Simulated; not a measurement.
# InSb: the cost of one run

Program: an electronic-structure code. PAW datasets, plane waves. Spin-unpolarised throughout. Whether this structure exists isn't addressed.

## (1) The structure to begin with

The unstrained cell was relaxed with r2SCAN; in each strained cell the atoms were relaxed again with r2SCAN. Names of k-points are those of the unstrained zone, where strain can split equivalent points. First state: +2.0 % biaxial strain in x and y, free along z.

Space group P6_3mc (No. 186), hexagonal; conventional cell a = 4.717 Å, c = 7.537 Å, 36.31 Å³ an atom. Around In lie 4 Sb at 2.85–2.87 Å; around Sb lie 4 In at 2.85–2.87 Å.

Structure file:

```xyz
4
Lattice="4.7172 0.0000 0.0000 -2.3586 4.0852 0.0000 0.0000 0.0000 7.5365" Properties=species:S:1:pos:R:3 pbc="T T T"
In    0.0000    2.7235   -0.0138
In    2.3586    1.3617    3.7545
Sb    0.0000    2.7235    2.8400
Sb    2.3586    1.3617    6.6083
```


## (2) +2.0 % biaxial strain in x and y, free along z: PBE

File input.yaml:

```yaml
crystal:
  lattice:
    - [4.7172099495, 0.0, 0.0]
    - [-2.3586049748, 4.0852236512, 0.0]
    - [0.0, 0.0, 7.5365445952]
  atoms:
    - { symbol: In, position: [0.3333333333, 0.6666666667, -0.0018318631] }
    - { symbol: In, position: [0.6666666667, 0.3333333333, 0.4981681369] }
    - { symbol: Sb, position: [0.3333333333, 0.6666666667, 0.3768318631] }
    - { symbol: Sb, position: [0.6666666667, 0.3333333333, 0.8768318631] }
kpoints:
  mp_grid: { grid: [6, 6, 4] }
  band_path:
    path:
      - [0.0, 0.0, 0.0]
      - [0.5, 0.0, 0.0]
      - [0.3333333333, 0.3333333333, 0.0]
      - [0.0, 0.0, 0.5]
      - [0.5, 0.0, 0.5]
      - [0.3333333333, 0.3333333333, 0.5]
      - [-0.013021, 0.005859, 0.0]
      - [-0.009115, 0.002604, 0.0]
    npoints: 1
hamiltonian:
  xc: pbe
scf:
  occupations: { method: fermi_dirac, width: 0.02 }
  n_extra_bands: 5
output:
  forces: true
  stress: true
  eigenvalues: true
```

Started as:

```bash
$ dft run input.yaml --threads 2 --pin off --max-ram 29491MiB --backend cpu --events-out ev --progress --plain --runs-dir out
```

Q: Estimate wall time and peak memory on 2 threads of AMD EPYC 7R13 (Zen 3), shared host.

About 4 s, with a peak of 0.55 GiB.
